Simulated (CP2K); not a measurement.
# Si2H3OF3 (SMILES F[SiH2]O[SiH](F)F): PM6

What is the vertical electron affinity of Si2H3OF3 at PM6? Input form: an ASE script.

Program for the calculation: CP2K 2026.2.

5 further runs of the same task are left out: 2 that didn't finish, 3 set aside as unsound or not needed.

**1. Starting point**

Si2H3OF3: 9 atoms, total charge 0, spin state singlet. SMILES: `F[SiH2]O[SiH](F)F`. The shape is that of a GFN2-xTB optimisation. This is one conformer, not always the lowest.

Bond lengths: F1–Si2 1.601 Å, Si2–O3 1.618 Å, O3–Si4 1.593 Å, Si4–F5 1.591 Å, Si4–F6 1.591 Å, Si2–H7 1.448 Å, Si2–H8 1.448 Å, Si4–H9 1.432 Å. Some angles: F1–Si2–O3 103.6°, Si2–O3–Si4 164.7°, O3–Si4–F5 108.4°, O3–Si4–F6 108.5°, F5–Si4–F6 103.0°, F1–Si2–H7 107.2°, F1–Si2–H8 107.2°, O3–Si2–H7 108.8°, O3–Si2–H8 108.8°, O3–Si4–H9 111.6°.

**2. Energy and gradient at PM6**

The input, job.py:

```python
import numpy as np
from ase import Atoms
from ase.calculators.cp2k import CP2K

atoms = Atoms(['F', 'Si', 'O', 'Si', 'F', 'F', 'H', 'H', 'H'],
              positions=[(-1.102870, -0.163480, -2.404740),
                         (-0.457000, 0.808330, -1.309040),
                         (-0.072760, -0.188960, -0.094020),
                         (0.443420, -0.811530, 1.277980),
                         (1.964510, -0.390470, 1.478560),
                         (-0.294030, -0.069920, 2.476440),
                         (0.763420, 1.341920, -1.877610),
                         (-1.502980, 1.704870, -0.862460),
                         (0.258280, -2.230770, 1.314890)])
atoms.set_cell([19.5, 19.9, 20.9])
atoms.center()
inp = """
&FORCE_EVAL
    METHOD Quickstep
    &DFT
        CHARGE 0
        MULTIPLICITY 1
        # Quickstep
        &QS
            METHOD PM6
            EPS_DEFAULT 1.0E-10
            &SE
                &COULOMB
                    CUTOFF [angstrom] 50
                    RC_RANGE [angstrom] 0
                &END COULOMB
                &EXCHANGE
                    CUTOFF [angstrom] 50
                    RC_RANGE [angstrom] 0
                &END EXCHANGE
            &END SE
        &END QS
        &POISSON
            PERIODIC NONE
            POISSON_SOLVER ANALYTIC
        &END POISSON
        &SCF
            SCF_GUESS ATOMIC
            EPS_SCF 1.0E-07
            MAX_SCF 80
            ADDED_MOS 4
            &DIAGONALIZATION
                ALGORITHM STANDARD
            &END DIAGONALIZATION
            &MIXING
                METHOD DIRECT_P_MIXING
                ALPHA 0.4
            &END MIXING
        &END SCF
        # extra output
        &PRINT
            &MOMENTS
                PERIODIC F
                REFERENCE COM
                MAX_MOMENT 1
            &END MOMENTS
            &MO ON
                ENERGIES T
                OCCUPATION_NUMBERS T
                NDIGITS 6
                &EACH
                    QS_SCF 0
                &END EACH
                ADD_LAST NUMERIC
            &END MO
            &HIRSHFELD OFF
            &END HIRSHFELD
        &END PRINT
    &END DFT
    &SUBSYS
    &END SUBSYS
&END FORCE_EVAL
"""
cp2k = CP2K(command="cp2k.psmp -s", label="gas", inp=inp, basis_set=None, basis_set_file=None, potential_file=None, pseudo_potential=None, xc=None, cutoff=None, max_scf=None, charge=None, uks=False,
            force_eval_method=None, print_level="LOW", poisson_solver=None, stress_tensor=False)
atoms.calc = cp2k
print("E / eV:", round(atoms.get_potential_energy(), 6))
forces = atoms.get_forces()
print(np.array2string(forces, precision=5, suppress_small=True))
print("largest force / (eV/A): %.4f" % np.linalg.norm(forces, axis=1).max())
```

Run with:

```console
$ OMP_NUM_THREADS=1 python job.py
```

Output:

```text
E / eV: -1900.341081
[[ 0.17028  0.41552  0.23329]
 [-0.58857 -0.01391 -1.30842]
 [ 0.06595 -0.14455  0.19367]
 [ 0.62797  0.20113  1.34799]
 [-0.46846 -0.38344 -0.1178 ]
 [ 0.12303 -0.46432 -0.37838]
 [-0.13463  0.09471  0.05276]
 [ 0.14736  0.04973 -0.07473]
 [ 0.05707  0.24513  0.05162]]
largest force / (eV/A): 1.5006
```

gas.out:

```text
CP2K| version string:                                       CP2K version 2026.2
 CP2K| Input file name                                                   gas.inp

[... 19 lines left out ...]
 *** WARNING in qs_kind_types.F:2264 :: Information provided in the input ***
[... 5 lines left out ...]
 *** WARNING in qs_kind_types.F:2264 :: Information provided in the input ***
[... 75 lines left out ...]
  *** SCF run converged in    17 steps ***
[... 9 lines left out ...]
  Heat of formation [kcal/mol]:                              -390.29973434196813
[... 14 lines left out ...]
 SE_DIPOLE| Moment [a.u.]           0.03442894      -0.14980670       0.15073526
[... 1 line left out ...]
 SE_DIPOLE| Derivative [a.u.]       0.00000000       0.00000000       0.00000000
[... 27 lines left out ...]
 -------------------------------------------------------------------------------
```

Wall time 1.7 s (1 thread of Intel Xeon 6975P-C (Granite Rapids), shared host); peak memory 0.19 GiB.

**3. The doublet anion**

Edit job.py of step 2 so:

```diff
@@ -16,9 +16,9 @@
 atoms.center()
-inp = """
+template = """
 &FORCE_EVAL
-    METHOD Quickstep
+    METHOD QS
     &DFT
-        CHARGE 0
-        MULTIPLICITY 1
-        # Quickstep
+        CHARGE -1
+        MULTIPLICITY 2
+        SPIN_POLARIZED T
         &QS
@@ -41,2 +41,3 @@
         &END POISSON
+        ! self-consistent field
         &SCF
@@ -44,13 +45,12 @@
             EPS_SCF 1.0E-07
-            MAX_SCF 80
-            ADDED_MOS 4
-            &DIAGONALIZATION
-                ALGORITHM STANDARD
-            &END DIAGONALIZATION
-            &MIXING
-                METHOD DIRECT_P_MIXING
-                ALPHA 0.4
-            &END MIXING
+            MAX_SCF 30
+            &OT
+                MINIMIZER DIIS
+                PRECONDITIONER FULL_ALL
+            &END OT
+            &OUTER_SCF
+                EPS_SCF 1.0E-07
+                MAX_SCF 8
+            &END OUTER_SCF
         &END SCF
-        # extra output
         &PRINT
@@ -61,11 +61,7 @@
             &END MOMENTS
-            &MO ON
-                ENERGIES T
-                OCCUPATION_NUMBERS T
-                NDIGITS 6
-                &EACH
-                    QS_SCF 0
-                &END EACH
-                ADD_LAST NUMERIC
-            &END MO
+            &MO_CUBES
+                NLUMO 5
+                NHOMO -1
+                WRITE_CUBE F
+            &END MO_CUBES
             &HIRSHFELD OFF
@@ -78,5 +74,5 @@
 """
-cp2k = CP2K(command="cp2k.psmp -s", label="gas", inp=inp, basis_set=None, basis_set_file=None, potential_file=None, pseudo_potential=None, xc=None, cutoff=None, max_scf=None, charge=None, uks=False,
+calculator = CP2K(command="cp2k.psmp -s", label="job", inp=template, basis_set=None, basis_set_file=None, potential_file=None, pseudo_potential=None, xc=None, cutoff=None, max_scf=None, charge=None, uks=False,
             force_eval_method=None, print_level="LOW", poisson_solver=None, stress_tensor=False)
-atoms.calc = cp2k
+atoms.calc = calculator
 print("E / eV:", round(atoms.get_potential_energy(), 6))
```

Run with:

```console
$ OMP_NUM_THREADS=1 python job.py
```

Output:

```text
E / eV: -1900.506175
[[-0.0507  -0.33902  0.00885]
 [-0.48927  1.51728 -1.63427]
 [ 0.57561 -1.60804  1.85111]
 [-0.00829  1.1153  -0.40372]
 [-0.32838 -0.46837  0.06507]
 [ 0.14288 -0.53026 -0.14224]
 [-0.06268  0.05985  0.11245]
 [ 0.13653  0.02799  0.02216]
 [ 0.08429  0.22527  0.12059]]
largest force / (eV/A): 2.5187
```

job.out:

```text
CP2K| version string:                                       CP2K version 2026.2
 CP2K| Input file name                                                   job.inp

[... 22 lines left out ...]
 *** WARNING in qs_kind_types.F:2264 :: Information provided in the input ***
[... 97 lines left out ...]
  Heat of formation [kcal/mol]:                              -382.66931774251714
[... 32 lines left out ...]
  Heat of formation [kcal/mol]:                              -394.00847735526139
[... 29 lines left out ...]
  Total energy [eV]:                                        -1900.50617509857693
[... 7 lines left out ...]
 SE_DIPOLE| Dipole type                                             non-periodic
[... 4 lines left out ...]
 *** WARNING in qs_scf_post_se.F:140 :: Printing of MO cube files not ***
[... 28 lines left out ...]
 -------------------------------------------------------------------------------
```

It took 3.6 s on 1 thread of Intel Xeon 6975P-C (Granite Rapids), shared host; peak memory 0.19 GiB.

**4. What came out**

At PM6:

| quantity | value |
| --- | --- |
| singlet Si2H3OF3: total energy | -69.83625 Eh |
| singlet Si2H3OF3: dipole moment | 0.55 D |
| singlet Si2H3OF3: HOMO energy | -11.46 eV |
| singlet Si2H3OF3: LUMO energy | -0.02 eV |
| singlet Si2H3OF3: HOMO–LUMO gap | 11.43 eV |
| singlet Si2H3OF3: heat of formation | -390.3 kcal/mol |
| doublet anion: total energy | -69.84232 Eh |
| doublet anion: heat of formation | -394.1 kcal/mol |
| vertical electron affinity (to the doublet anion) | 0.165 eV |

What this shows: At fixed nuclei the extra electron is bound by 0.17 eV (3.8 kcal/mol). A minimal valence basis can't be trusted even for the sign of an electron affinity.
